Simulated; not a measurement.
This script drives the DFT code, driven from Python.

`run_scan.py`
```python
"""Potential curve of CH6AlFSi along one bond."""

import dft as az
import numpy as np

GEOMETRY = """
C    -0.90120   -0.37320   -1.18390
Si   -0.01430   -0.73640    0.36470
F     1.07340   -1.95490    0.03470
Al    1.19900    1.20400    1.11490
H    -1.48130   -1.24070   -1.56870
H    -1.68460    0.49200   -0.98800
H    -0.21250    0.01520   -1.97250
H    -0.91390   -1.16750    1.39400
H     0.80810    1.81240    2.60450
H     2.21060    1.89790    0.20320
"""

molecule = az.Crystal.molecule()
for line in GEOMETRY.strip().splitlines():
    symbol, *xyz = line.split()
    molecule = molecule.atom(symbol, [float(v) for v in xyz])

symbols = [site.symbol for site in molecule.cartesian_sites]
start = np.array([site.position_ang for site in molecule.cartesian_sites])
axis = (start[3] - start[1]) / np.linalg.norm(start[3] - start[1])
moving = [3, 8, 9]
lengths, energies = [2.05, 2.22, 2.41, 2.65, 3.01, 3.61, 4.33, 5.3], []
for length in lengths:
    xyz = start.copy()
    xyz[moving] += (length - np.linalg.norm(start[3] - start[1])) * axis
    point = az.Crystal.molecule()
    for symbol, place in zip(symbols, xyz):
        point = point.atom(symbol, place.tolist())
    calculation = (
        point.calculation()
        .basis(gaussian="def2-SVP")
        .functional("PBE")
    )
    summary = calculation.run(threads=1).report
    energies.append(summary["free_energy_ev"])
    print(f"r = {length:6.3f} A  E = {energies[-1]:.5f} eV  <S^2> = {abs(summary['mean_field']['state']['spin_squared']):.3f}")

print("energy above the lowest point (eV):", [round(e - min(energies), 3) for e in energies])
```

It is started by `python run_scan.py`. How long does it take on 1 thread of Arm Neoverse V2, with other jobs on the host, and how much memory does it need?

It took about 16 s, with a peak of 0.2 GiB, for 8 runs of the engine.

```console
$ python run_scan.py
r =  2.050 A  E = -18305.95777 eV  <S^2> = 0.000
r =  2.220 A  E = -18306.82193 eV  <S^2> = 0.000
r =  2.410 A  E = -18307.17523 eV  <S^2> = 0.000
r =  2.650 A  E = -18307.12594 eV  <S^2> = 0.000
r =  3.010 A  E = -18306.61909 eV  <S^2> = 0.000
r =  3.610 A  E = -18305.60973 eV  <S^2> = 0.000
r =  4.330 A  E = -18304.68421 eV  <S^2> = 0.000
r =  5.300 A  E = -18303.97421 eV  <S^2> = 0.000
energy above the lowest point (eV): [1.217, 0.353, 0.0, 0.049, 0.556, 1.565, 2.491, 3.201]
```

Total energies depend on the basis set; only differences at equal settings carry meaning. The rest of the molecule is held rigid at a force-field or estimated start geometry, and the basis set is modest; single-reference methods fail as a bond breaks. The orbitals are restricted, so S² is zero by construction. Toward dissociation an unrestricted state can lie under the restricted one, by tenths of an eV for polar bonds under a functional and by 1 to 2 eV or more for others.

(Lines on the test bed's own set-up are left out of the output.)
